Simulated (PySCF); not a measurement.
**C3H6AlFS: electronic excitations at several levels of theory**

Aim: compute the electronic excitations of C3H6AlFS (`[CH3][AlH][S]/C=C\F`) at several levels, and see how far they spread and what each costs.

The runs use PySCF 2.14.0, with density-fitted response routines of our own; the level of theory stands in each step. All values are computed, except where a source is named. Atoms count from 0, in the outputs and in this text.

## Step 1: Starting geometry

12 atoms, charge 0, multiplicity 1; geometry from: GFN2-xTB. The atoms were then displaced at random by about 0.01 Å, so the start is not that level's minimum.

Bonds of the start (Å): C0–Al1 1.97, Al1–S2 2.28, S2–C3 1.78, C3–C4 1.32, C4–F5 1.41, C0–H6 1.09, C0–H7 1.07, C0–H8 1.13, Al1–H9 1.54, C3–H10 1.04, C4–H11 1.09.

## Step 2: Optimising the geometry at PBE0-D3(BJ)/def2-SVP

What the job is given:

```
{"job": {"xc": "PBE0", "basis": "def2-SVP", "d3": "d3bj", "grid": 1, "shake": 0.01, "kind": "geom"}, "charge": 0, "multiplicity": 1}
C     -2.273200    -0.531000     0.238810
Al    -0.676160     0.214900    -0.633180
S      0.964560    -1.251600    -1.234390
C      2.206070    -0.268040    -0.425580
C      1.888920     0.631060     0.492180
F      0.536200     0.833980     0.825370
H     -2.196560    -0.648910     1.318350
H     -2.563730    -1.475240    -0.181850
H     -3.150800     0.162960     0.095460
H     -0.436150     1.485860    -1.468640
H      3.191510    -0.462400    -0.681100
H      2.549050     1.280160     1.072260
```

The run is started by

```
> OMP_NUM_THREADS=1 python probes_run.py task.json out
```

The driver reads the jobs from task.json and runs them one after another.

Log:

```text
step   0  E = -857.55540259  max force = 0.064330
step   1  E = -857.56292810  max force = 0.014930
step   2  E = -857.56338990  max force = 0.004601
step   3  E = -857.56360440  max force = 0.004178
step   4  E = -857.56373709  max force = 0.001494
step   5  E = -857.56385782  max force = 0.001077
step   6  E = -857.56404689  max force = 0.002702
step   7  E = -857.56420079  max force = 0.002442
step   8  E = -857.56429263  max force = 0.001315
step   9  E = -857.56435176  max force = 0.000955
step  10  E = -857.56438163  max force = 0.001125
step  11  E = -857.56441884  max force = 0.000735
step  12  E = -857.56444957  max force = 0.000959
step  13  E = -857.56448448  max force = 0.001384
step  14  E = -857.56454604  max force = 0.001825
step  15  E = -857.56467184  max force = 0.002063
step  16  E = -857.56475361  max force = 0.001055
step  17  E = -857.56477948  max force = 0.000835
step  18  E = -857.56479768  max force = 0.000363
step  19  E = -857.56481405  max force = 0.000381
step  20  E = -857.56482413  max force = 0.000424
optimisation converged
```

It took 2.1 min on 1 thread of Arm Neoverse V1, shared host; peak memory 0.53 GiB.

Step by step:

| step | energy from step 0 (eV) | largest force component (eV/Å) |
| --- | --- | --- |
| 0 | 0.0000 | 3.3080 |
| 1 | -0.2048 | 0.7677 |
| 2 | -0.2173 | 0.2366 |
| 3 | -0.2232 | 0.2148 |
| 4 | -0.2268 | 0.0768 |
| 5 | -0.2301 | 0.0554 |
| 6 | -0.2352 | 0.1389 |
| 7 | -0.2394 | 0.1256 |
| 8 | -0.2419 | 0.0676 |
| 9 | -0.2435 | 0.0491 |
| 10 | -0.2443 | 0.0578 |
| 11 | -0.2453 | 0.0378 |
| 12 | -0.2462 | 0.0493 |
| 13 | -0.2471 | 0.0712 |
| 14 | -0.2488 | 0.0938 |
| 15 | -0.2522 | 0.1061 |
| 16 | -0.2545 | 0.0543 |
| 17 | -0.2552 | 0.0429 |
| 18 | -0.2557 | 0.0187 |
| 19 | -0.2561 | 0.0196 |
| 20 | -0.2564 | 0.0218 |

Distances of close pairs at the start and the end, largest changes first:

```csv
bond,before (Å),after (Å),change (Å)
C3–H10,1.036,1.094,+0.057
Al1–H9,1.540,1.586,+0.046
Al1–F5,1.995,2.037,+0.042
S2–C3,1.778,1.742,-0.037
C0–H7,1.074,1.104,+0.030
C0–H8,1.128,1.102,-0.026
C0–Al1,1.967,1.948,-0.018
C0–H6,1.089,1.102,+0.014
```

The end geometry stands in the next job.

```csv
at the end point,value
point group (found at 0.08 Å tolerance),C1
"rotational constants (GHz, main isotopes)","3.144, 2.044, 1.454"
dipole moment (D),2.66
```

## Step 3: Ultraviolet spectrum: HF/def2-SVPD

What the job is given:

```
{"job": {"kind": "uv", "xc": "HF", "basis": "def2-SVPD", "ip": true}, "charge": 0, "multiplicity": 1}
C     -2.071641    -0.270514     0.473378
Al    -0.774879     0.401808    -0.815927
S      0.762105    -1.127754    -1.566559
C      2.010799    -0.606406    -0.470057
C      1.914156     0.413074     0.378214
F      0.702176     1.118295     0.390296
H     -1.583983    -0.876484     1.254460
H     -2.808800    -0.924537    -0.023234
H     -2.636618     0.536716     0.967840
H     -1.029724     1.636963    -1.777684
H      2.954688    -1.159030    -0.485127
H      2.613239     0.830509     1.097367
```

Method: TDDFT HF/def2-SVPD, vertical, gas phase, core orbitals frozen in the response.

Log:

```text
final grid: 101096 points
cycle   1  E = -855.5431896223  dE =  7.567e-01  |g| = 5.455e-01  |ddm| = 4.527e+00
cycle   2  E = -855.6265809921  dE = -8.339e-02  |g| = 2.721e-01  |ddm| = 1.721e+00
cycle   3  E = -855.6457769168  dE = -1.920e-02  |g| = 6.538e-02  |ddm| = 6.691e-01
cycle   4  E = -855.6477248215  dE = -1.948e-03  |g| = 1.525e-02  |ddm| = 2.074e-01
cycle   5  E = -855.6478377889  dE = -1.130e-04  |g| = 6.784e-03  |ddm| = 3.993e-02
cycle   6  E = -855.6478672877  dE = -2.950e-05  |g| = 2.179e-03  |ddm| = 2.894e-02
cycle   7  E = -855.6478721338  dE = -4.846e-06  |g| = 6.275e-04  |ddm| = 1.283e-02
cycle   8  E = -855.6478723843  dE = -2.504e-07  |g| = 2.040e-04  |ddm| = 2.970e-03
cycle   9  E = -855.6478724090  dE = -2.471e-08  |g| = 8.311e-05  |ddm| = 5.290e-04
cycle  10  E = -855.6478724135  dE = -4.529e-09  |g| = 2.506e-05  |ddm| = 3.388e-04
cycle  11  E = -855.6478724141  dE = -6.144e-10  |g| = 8.831e-06  |ddm| = 1.186e-04
converged SCF energy = -855.6478724141

Static polarisability (au): isotropic 78.063, principal 66.912 82.749 84.527

Singlet excitations
state   eV       nm        f      main configurations
  1   6.0239    205.8   0.00265   H->L+1 0.45
  2   6.4168    193.2   0.18183   H->L+5 0.44, H->L+3 0.16, H->L+2 0.09
  3   6.4284    192.9   0.07619   H->L 0.30, H->L+1 0.16, H->L+5 0.15
  4   7.1414    173.6   0.04372   H->L+2 0.29, H->L+6 0.17
  5   7.5887    163.4   0.01766   H->L+4 0.35, H->L+6 0.14
  6   7.6813    161.4   0.03307   H-1->L+1 0.47
  7   7.8468    158.0   0.00824   H-2->L+1 0.21, H->L+3 0.15
  8   7.9296    156.4   0.03411   H->L+7 0.30, H->L+2 0.28
  9   7.9880    155.2   0.01405   H->L+3 0.37, H->L+5 0.22
 10   8.0987    153.1   0.06414   H->L+7 0.23, H->L+4 0.22, H-1->L+5 0.08

Triplet excitations (Tamm-Dancoff, eV): 3.5282 5.4543 6.1243 6.6259
Vertical ionisation energy (delta-SCF) = 7.6035 eV
```

Wall time 14 s (1 thread of Arm Neoverse V1, shared host); peak memory 0.73 GiB.

Frontier orbitals and where they lie:

| orbital | eV | atoms |
| --- | --- | --- |
| HOMO−3 | -12.86 | C3 34 %, S2 27 %, C4 23 % |
| HOMO−2 | -11.22 | Al1 26 %, H9 26 %, C0 23 % |
| HOMO−1 | -10.98 | S2 50 %, C0 16 %, Al1 15 % |
| HOMO | -9.03 | S2 52 %, C4 18 %, C3 16 % |
| LUMO | 1.75 | Al1 64 %, S2 8 %, C4 5 % |
| LUMO+1 | 2.11 | S2 48 %, Al1 19 %, C4 9 % |
| LUMO+2 | 2.60 | S2 55 %, Al1 16 %, C3 6 % |

With each of the 10 states as a Gaussian band of 0.4 eV half-width at 1/e, the curve within the window shown has maxima at 193 nm (ε 11,000), 157 nm (ε 5,700) L/(mol cm). Beyond the last state computed it falls off for lack of states. The curve at chosen wavelengths:

| nm | ε (L/mol/cm) |
| --- | --- |
| 148 | 2142 |
| 151 | 3890 |
| 154 | 5287 |
| 158 | 5640 |
| 161 | 4955 |
| 164 | 4030 |
| 167 | 3274 |
| 170 | 2826 |
| 174 | 2655 |
| 177 | 2917 |
| 180 | 3755 |
| 183 | 5305 |
| 186 | 7347 |
| 190 | 9776 |
| 193 | 10545 |
| 196 | 10102 |
| 199 | 8660 |
| 202 | 6704 |
| 206 | 4136 |
| 209 | 2620 |
| 212 | 1547 |
| 215 | 860 |
| 218 | 454 |
| 222 | 181 |
| 225 | 88 |
| 228 | 41 |

Ground-state properties from the same run:

```
           property  computed
  dipole moment (D)      2.93
polarisability (Å³)     11.57
 HOMO–LUMO gap (eV)     10.78
      −ε(HOMO) (eV)      9.03
```

## Step 4: Ultraviolet spectrum: LDA/def2-SVPD

Same as in step 3 but for these lines:

```diff
@@ -1,2 +1,2 @@
-{"job": {"kind": "uv", "xc": "HF", "basis": "def2-SVPD", "ip": true}, "charge": 0, "multiplicity": 1}
+{"job": {"kind": "uv", "xc": "LDA", "basis": "def2-SVPD", "ip": true}, "charge": 0, "multiplicity": 1}
 C     -2.071641    -0.270514     0.473378
```

Level: TDDFT LDA/def2-SVPD, vertical, gas phase, core orbitals frozen in the response.

Log:

```text
coarse grid: 11312 points
cycle   1  E = -853.7103441344  dE =  4.167e-01  |g| = 6.050e-01  |ddm| = 5.339e+00
cycle   2  E = -853.4837137885  dE =  2.266e-01  |g| = 1.039e+00  |ddm| = 2.255e+00
cycle   3  E = -853.7951169890  dE = -3.114e-01  |g| = 2.449e-01  |ddm| = 1.655e+00
cycle   4  E = -853.8101317238  dE = -1.501e-02  |g| = 9.430e-02  |ddm| = 3.921e-01
cycle   5  E = -853.8125511229  dE = -2.419e-03  |g| = 2.325e-02  |ddm| = 1.594e-01
cycle   6  E = -853.8126990125  dE = -1.479e-04  |g| = 7.688e-03  |ddm| = 5.393e-02
cycle   7  E = -853.8127134984  dE = -1.449e-05  |g| = 2.989e-03  |ddm| = 2.018e-02
cycle   8  E = -853.8127159223  dE = -2.424e-06  |g| = 6.871e-04  |ddm| = 5.694e-03
final grid: 101096 points
cycle   9  E = -853.9207616206  dE = -2.951e-05  |g| = 4.667e-03  |ddm| = 7.165e-02
cycle  10  E = -853.9207489546  dE =  1.267e-05  |g| = 9.461e-03  |ddm| = 1.277e-02
cycle  11  E = -853.9207658036  dE = -1.685e-05  |g| = 1.178e-03  |ddm| = 8.587e-03
cycle  12  E = -853.9207660512  dE = -2.476e-07  |g| = 6.101e-04  |ddm| = 1.829e-03
cycle  13  E = -853.9207661473  dE = -9.611e-08  |g| = 1.795e-04  |ddm| = 9.953e-04
cycle  14  E = -853.9207661569  dE = -9.661e-09  |g| = 3.917e-05  |ddm| = 3.193e-04
cycle  15  E = -853.9207661573  dE = -3.581e-10  |g| = 1.616e-05  |ddm| = 6.935e-05
converged SCF energy = -853.9207661573

Static polarisability (au): isotropic 88.538, principal 75.709 91.411 98.494

Singlet excitations
state   eV       nm        f      main configurations
  1   4.4442    279.0   0.00201   H->L+1 0.99
  2   4.7816    259.3   0.07671   H->L 0.69, H->L+2 0.13, H-1->L 0.12
  3   4.8910    253.5   0.01289   H->L+2 0.85, H->L 0.09
  4   5.5086    225.1   0.00419   H-2->L 0.71, H-1->L 0.25
  5   5.6220    220.5   0.00863   H->L+3 0.81
  6   5.6300    220.2   0.03879   H-1->L 0.38, H->L+4 0.17, H-2->L 0.17
  7   5.8287    212.7   0.00501   H-1->L+1 0.65, H->L+4 0.25
  8   5.8468    212.1   0.02937   H->L+4 0.49, H-1->L+1 0.31, H-1->L 0.08
  9   5.9644    207.9   0.00511   H-2->L+1 0.91
 10   6.0027    206.5   0.01687   H->L+5 0.78, H-1->L+2 0.11

Triplet excitations (Tamm-Dancoff, eV): 3.6813 4.3507 4.5864 5.2950
Vertical ionisation energy (delta-SCF) = 8.3639 eV
Vertical electron affinity (delta-SCF) = -1.2571 eV
```

It took 69 s on 1 thread of Arm Neoverse V1, shared host; peak memory 0.54 GiB.

This run: HOMO -5.60 eV, LUMO -1.55 eV; lowest singlet 4.44 eV.

## Step 5: TDDFT and polarisability: PBE/def2-SVPD

Same as in step 4 but for these lines:

```diff
@@ -1,2 +1,2 @@
-{"job": {"kind": "uv", "xc": "LDA", "basis": "def2-SVPD", "ip": true}, "charge": 0, "multiplicity": 1}
+{"job": {"kind": "uv", "xc": "PBE", "basis": "def2-SVPD", "ip": true}, "charge": 0, "multiplicity": 1}
 C     -2.071641    -0.270514     0.473378
```

With the program's defaults for keys left out, this is: TDDFT PBE/def2-SVPD, vertical, gas phase, core orbitals frozen in the response.

Log:

```text
coarse grid: 11312 points
cycle   1  E = -857.2680177443  dE =  4.191e-01  |g| = 5.966e-01  |ddm| = 5.364e+00
cycle   2  E = -857.0716142131  dE =  1.964e-01  |g| = 9.904e-01  |ddm| = 2.206e+00
cycle   3  E = -857.3505612943  dE = -2.789e-01  |g| = 2.357e-01  |ddm| = 1.603e+00
cycle   4  E = -857.3647700922  dE = -1.421e-02  |g| = 8.799e-02  |ddm| = 3.807e-01
cycle   5  E = -857.3668929356  dE = -2.123e-03  |g| = 2.084e-02  |ddm| = 1.493e-01
cycle   6  E = -857.3670064849  dE = -1.135e-04  |g| = 7.973e-03  |ddm| = 4.747e-02
cycle   7  E = -857.3670213143  dE = -1.483e-05  |g| = 2.737e-03  |ddm| = 1.782e-02
cycle   8  E = -857.3670232164  dE = -1.902e-06  |g| = 5.681e-04  |ddm| = 5.076e-03
final grid: 101096 points
cycle   9  E = -857.5013669770  dE = -1.026e-05  |g| = 1.405e-02  |ddm| = 9.855e-02
cycle  10  E = -857.5012127153  dE =  1.543e-04  |g| = 2.814e-02  |ddm| = 5.156e-02
cycle  11  E = -857.5014135968  dE = -2.009e-04  |g| = 2.651e-03  |ddm| = 4.019e-02
cycle  12  E = -857.5014157498  dE = -2.153e-06  |g| = 1.010e-03  |ddm| = 5.591e-03
cycle  13  E = -857.5014159941  dE = -2.443e-07  |g| = 3.534e-04  |ddm| = 1.590e-03
cycle  14  E = -857.5014160251  dE = -3.101e-08  |g| = 7.649e-05  |ddm| = 5.831e-04
cycle  15  E = -857.5014160268  dE = -1.662e-09  |g| = 1.053e-05  |ddm| = 1.273e-04
cycle  16  E = -857.5014160268  dE = -2.683e-11  |g| = 4.368e-06  |ddm| = 3.608e-05
converged SCF energy = -857.5014160268

Static polarisability (au): isotropic 87.326, principal 74.423 90.629 96.926

Singlet excitations
state   eV       nm        f      main configurations
  1   4.5321    273.6   0.00203   H->L+1 0.98
  2   4.8415    256.1   0.05668   H->L+2 0.46, H->L 0.45
  3   4.9277    251.6   0.03903   H->L+2 0.52, H->L 0.35
  4   5.5817    222.1   0.00821   H-1->L 0.42, H-2->L 0.31, H->L+3 0.17
  5   5.6044    221.2   0.00482   H->L+3 0.79, H-1->L 0.12
  6   5.6926    217.8   0.01946   H-2->L 0.45, H->L+4 0.40, H-1->L 0.10
  7   5.8376    212.4   0.03647   H->L+4 0.48, H-1->L 0.16, H-2->L 0.12
  8   5.9019    210.1   0.00742   H-1->L+1 0.92
  9   5.9597    208.0   0.02566   H->L+5 0.81
 10   6.0770    204.0   0.00384   H-2->L+1 0.95

Triplet excitations (Tamm-Dancoff, eV): 3.6039 4.4103 4.5767 5.3601
Vertical ionisation energy (delta-SCF) = 8.2160 eV
```

Wall time 2 min (1 thread of Arm Neoverse V1, shared host); peak memory 0.65 GiB.

In short: HOMO -5.48 eV, LUMO -1.35 eV; lowest singlet 4.53 eV.

## Step 6: Excited states and response: B3LYP/def2-SVPD

Same as in step 5 but for these lines:

```diff
@@ -1,2 +1,2 @@
-{"job": {"kind": "uv", "xc": "PBE", "basis": "def2-SVPD", "ip": true}, "charge": 0, "multiplicity": 1}
+{"job": {"kind": "uv", "xc": "B3LYP", "basis": "def2-SVPD", "ip": true}, "charge": 0, "multiplicity": 1}
 C     -2.071641    -0.270514     0.473378
```

Level: TDDFT B3LYP/def2-SVPD, vertical, gas phase, core orbitals frozen in the response.

Log:

```text
coarse grid: 11312 points
cycle   1  E = -857.9261046941  dE =  4.647e-01  |g| = 5.270e-01  |ddm| = 5.055e+00
cycle   2  E = -857.8610612072  dE =  6.504e-02  |g| = 7.164e-01  |ddm| = 1.722e+00
cycle   3  E = -857.9959414931  dE = -1.349e-01  |g| = 1.139e-01  |ddm| = 1.006e+00
cycle   4  E = -857.9989676477  dE = -3.026e-03  |g| = 4.959e-02  |ddm| = 1.908e-01
cycle   5  E = -857.9995985551  dE = -6.309e-04  |g| = 1.140e-02  |ddm| = 7.232e-02
cycle   6  E = -857.9996263569  dE = -2.780e-05  |g| = 4.918e-03  |ddm| = 2.345e-02
cycle   7  E = -857.9996318253  dE = -5.468e-06  |g| = 9.891e-04  |ddm| = 7.888e-03
final grid: 101096 points
cycle   8  E = -858.1056883547  dE = -2.126e-05  |g| = 6.696e-03  |ddm| = 7.227e-02
cycle   9  E = -858.1056749169  dE =  1.344e-05  |g| = 1.045e-02  |ddm| = 1.763e-02
cycle  10  E = -858.1056980594  dE = -2.314e-05  |g| = 6.157e-04  |ddm| = 1.134e-02
cycle  11  E = -858.1056981403  dE = -8.085e-08  |g| = 2.097e-04  |ddm| = 1.026e-03
cycle  12  E = -858.1056981509  dE = -1.068e-08  |g| = 4.179e-05  |ddm| = 3.034e-04
cycle  13  E = -858.1056981513  dE = -3.520e-10  |g| = 2.563e-05  |ddm| = 1.070e-04
converged SCF energy = -858.1056981513

Static polarisability (au): isotropic 84.654, principal 72.289 88.502 93.172

Singlet excitations
state   eV       nm        f      main configurations
  1   4.9578    250.1   0.00353   H->L+1 0.97
  2   5.2337    236.9   0.04178   H->L+2 0.68, H->L 0.27
  3   5.3128    233.4   0.10788   H->L 0.66, H->L+2 0.25
  4   5.9421    208.7   0.00626   H->L+3 0.86
  5   6.1129    202.8   0.00022   H-1->L 0.59, H-2->L 0.39
  6   6.2447    198.5   0.01695   H->L+4 0.74, H->L+5 0.21
  7   6.3652    194.8   0.02395   H->L+5 0.65, H->L+4 0.14, H->L+3 0.09
  8   6.4001    193.7   0.00864   H-1->L+1 0.93
  9   6.5225    190.1   0.00462   H-2->L+1 0.65, H-2->L 0.17, H-1->L 0.10
 10   6.5792    188.4   0.04606   H-2->L 0.37, H-2->L+1 0.29, H-1->L 0.26

Triplet excitations (Tamm-Dancoff, eV): 3.7020 4.7682 4.9717 5.7372
Vertical ionisation energy (delta-SCF) = 8.4582 eV
```

It took 46 s on 1 thread of Arm Neoverse V1, shared host; peak memory 0.82 GiB.

Key values: HOMO -6.36 eV, LUMO -0.65 eV; lowest singlet 4.96 eV.

## Step 7: TDDFT and polarisability: PBE0/def2-SVPD

Same as in step 6 but for these lines:

```diff
@@ -1,2 +1,2 @@
-{"job": {"kind": "uv", "xc": "B3LYP", "basis": "def2-SVPD", "ip": true}, "charge": 0, "multiplicity": 1}
+{"job": {"kind": "uv", "xc": "PBE0", "basis": "def2-SVPD", "ip": true}, "charge": 0, "multiplicity": 1}
 C     -2.071641    -0.270514     0.473378
```

Method: TDDFT PBE0/def2-SVPD, vertical, gas phase, core orbitals frozen in the response.

Log:

```text
coarse grid: 11312 points
cycle   1  E = -857.4111524974  dE =  4.721e-01  |g| = 4.748e-01  |ddm| = 5.079e+00
cycle   2  E = -857.3723283748  dE =  3.882e-02  |g| = 6.080e-01  |ddm| = 1.573e+00
cycle   3  E = -857.4691877122  dE = -9.686e-02  |g| = 9.480e-02  |ddm| = 8.939e-01
cycle   4  E = -857.4712466413  dE = -2.059e-03  |g| = 4.218e-02  |ddm| = 1.677e-01
cycle   5  E = -857.4716991234  dE = -4.525e-04  |g| = 9.213e-03  |ddm| = 6.248e-02
cycle   6  E = -857.4717169247  dE = -1.780e-05  |g| = 4.075e-03  |ddm| = 2.019e-02
cycle   7  E = -857.4717206704  dE = -3.746e-06  |g| = 7.023e-04  |ddm| = 6.750e-03
final grid: 101096 points
cycle   8  E = -857.5728615286  dE = -1.622e-05  |g| = 9.179e-03  |ddm| = 6.950e-02
cycle   9  E = -857.5728392702  dE =  2.226e-05  |g| = 1.308e-02  |ddm| = 3.143e-02
cycle  10  E = -857.5728827638  dE = -4.349e-05  |g| = 8.575e-04  |ddm| = 2.015e-02
cycle  11  E = -857.5728829429  dE = -1.791e-07  |g| = 2.373e-04  |ddm| = 1.710e-03
cycle  12  E = -857.5728829561  dE = -1.320e-08  |g| = 6.833e-05  |ddm| = 3.810e-04
cycle  13  E = -857.5728829571  dE = -9.572e-10  |g| = 3.659e-05  |ddm| = 1.903e-04
cycle  14  E = -857.5728829574  dE = -3.536e-10  |g| = 6.462e-06  |ddm| = 6.447e-05
converged SCF energy = -857.5728829574

Static polarisability (au): isotropic 83.783, principal 71.508 87.605 92.235

Singlet excitations
state   eV       nm        f      main configurations
  1   5.1030    243.0   0.00402   H->L+1 0.95
  2   5.3982    229.7   0.09644   H->L 0.61, H->L+2 0.32
  3   5.4540    227.3   0.05822   H->L+2 0.58, H->L 0.32
  4   6.1190    202.6   0.01100   H->L+3 0.81
  5   6.2900    197.1   0.00008   H-2->L 0.53, H-1->L 0.45
  6   6.4653    191.8   0.01630   H->L+4 0.72, H->L+5 0.18
  7   6.5516    189.2   0.00238   H-1->L+1 0.89
  8   6.6316    187.0   0.02937   H->L+5 0.56, H-2->L+1 0.12, H->L+3 0.10
  9   6.6701    185.9   0.00916   H-2->L+1 0.74, H->L+5 0.11
 10   6.8001    182.3   0.04712   H-1->L 0.48, H-2->L 0.38

Triplet excitations (Tamm-Dancoff, eV): 3.6866 4.8610 5.1037 5.8498
Vertical ionisation energy (delta-SCF) = 8.4722 eV
```

Wall time 47 s (1 thread of Arm Neoverse V1, shared host); peak memory 0.82 GiB.

In short: HOMO -6.57 eV, LUMO -0.42 eV; lowest singlet 5.10 eV.

## Step 8: Ultraviolet spectrum: BHandHLYP/def2-SVPD

Same as in step 7 but for these lines:

```diff
@@ -1,2 +1,2 @@
-{"job": {"kind": "uv", "xc": "PBE0", "basis": "def2-SVPD", "ip": true}, "charge": 0, "multiplicity": 1}
+{"job": {"kind": "uv", "xc": "BHandHLYP", "basis": "def2-SVPD", "ip": true}, "charge": 0, "multiplicity": 1}
 C     -2.071641    -0.270514     0.473378
```

Level: TDDFT BHandHLYP/def2-SVPD, vertical, gas phase, core orbitals frozen in the response.

Log:

```text
coarse grid: 11312 points
cycle   1  E = -857.8180784759  dE =  5.585e-01  |g| = 4.656e-01  |ddm| = 4.749e+00
cycle   2  E = -857.8304217757  dE = -1.234e-02  |g| = 4.452e-01  |ddm| = 1.509e+00
cycle   3  E = -857.8785831420  dE = -4.816e-02  |g| = 5.411e-02  |ddm| = 6.972e-01
cycle   4  E = -857.8793081243  dE = -7.250e-04  |g| = 2.644e-02  |ddm| = 1.096e-01
cycle   5  E = -857.8794862265  dE = -1.781e-04  |g| = 5.260e-03  |ddm| = 3.901e-02
cycle   6  E = -857.8794950950  dE = -8.868e-06  |g| = 2.374e-03  |ddm| = 1.433e-02
final grid: 101096 points
cycle   7  E = -857.9479789303  dE = -1.142e-05  |g| = 2.735e-03  |ddm| = 4.436e-02
cycle   8  E = -857.9479784548  dE =  4.755e-07  |g| = 3.163e-03  |ddm| = 8.858e-03
cycle   9  E = -857.9479809111  dE = -2.456e-06  |g| = 2.119e-04  |ddm| = 4.488e-03
cycle  10  E = -857.9479809211  dE = -1.005e-08  |g| = 1.526e-04  |ddm| = 5.148e-04
cycle  11  E = -857.9479809268  dE = -5.625e-09  |g| = 2.652e-05  |ddm| = 2.340e-04
cycle  12  E = -857.9479809269  dE = -1.721e-10  |g| = 1.260e-05  |ddm| = 5.364e-05
converged SCF energy = -857.9479809269

Static polarisability (au): isotropic 81.312, principal 69.502 85.683 88.752

Singlet excitations
state   eV       nm        f      main configurations
  1   5.4709    226.6   0.00496   H->L 0.82
  2   5.7532    215.5   0.04475   H->L+1 0.77, H->L+4 0.08
  3   5.7840    214.4   0.14607   H->L+2 0.74, H->L+1 0.08
  4   6.4341    192.7   0.01759   H->L+3 0.47, H->L+5 0.17, H->L+4 0.09
  5   6.8568    180.8   0.02013   H->L+4 0.65, H->L+5 0.12
  6   6.9023    179.6   0.00094   H-1->L+1 0.28, H-1->L+2 0.25, H-1->L 0.19
  7   7.0118    176.8   0.01977   H-1->L 0.65, H-1->L+2 0.14
  8   7.0923    174.8   0.03822   H->L+3 0.36, H->L+5 0.29
  9   7.1010    174.6   0.01146   H-2->L 0.73
 10   7.3328    169.1   0.00037   H->L+6 0.59, H->L+7 0.21, H->L+5 0.09

Triplet excitations (Tamm-Dancoff, eV): 3.7526 5.1263 5.5120 6.1536
Vertical ionisation energy (delta-SCF) = 8.4967 eV
```

Wall time 47 s (1 thread of Arm Neoverse V1, shared host); peak memory 0.82 GiB.

This run: HOMO -7.53 eV, LUMO 0.53 eV; lowest singlet 5.47 eV.

[end of part 1 of 2]
